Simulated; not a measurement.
**Exchange and kinetic functionals tested on atomic densities: K, Bi, Yb⁺, Mn, Fr, Pb³⁺**

An exercise on one series of results from a longer session: the logs are not shown, and one member is left open.

Method: non-relativistic Kohn-Sham, LDA (Slater exchange, Perdew-Wang correlation), spin-polarised, spherical densities, point nucleus; open shells are filled with parallel spins first. Code: a radial shooting solver on a logarithmic mesh, Libxc functionals.

**Starting point**

```
species : K ([Ar] 4s1), Bi ([Hg] 6p3), Yb⁺ ([Xe] 4f14 6s1), Mn ([Ar] 3d5 4s2), Fr ([Rn] 7s1), Pb³⁺ ([Xe] 4f14 5d10 6s1)
```

Set-up of the first run:

The run's settings:

```text
Z 19
configuration [Ar] 4s1
relativity non-relativistic
functional lda,pw
spin polarised
nucleus point
```

Steps of the session up to this table: K, [Ar] 4s1.

One table of the session follows, with a row left open; its other results are not shown here.

It belongs to the step «K, [Ar] 4s1». Sizes of the orbitals, from the radial functions (bohr):

| level | <r> | outermost maximum (interpolated) | 90 % within | nodes |
| --- | --- | --- | --- | --- |
| 2p up | 0.3520 | 0.263 | 0.582 | 0 |
| 2p down | 0.3520 | 0.263 | 0.582 | 0 |
| 3s up | 1.278 | 1.08 | 1.93 | 2 |
| 3s down | ? | ? | ? | ? |
| 3p up | 1.442 | 1.15 | 2.26 | 1 |
| 3p down | 1.436 | 1.15 | 2.25 | 1 |
| 4s up | 4.841 | 4.03 | 7.31 | 3 |
| 4s down | 5.047 | 4.04 | 7.78 | 3 |

**Question.** Estimate the row for 3s down.

The run gave: <r>: 1.276; outermost maximum (interpolated): 1.08; 90 % within: 1.93; nodes: 2. In the column «<r>» it lies between 2p down (0.3520) and 3s up (1.278).

Cost: 6 timed runs behind this needed 0.22 to 0.44 s of wall time each (median 0.42 s), on one thread (processor not recorded).
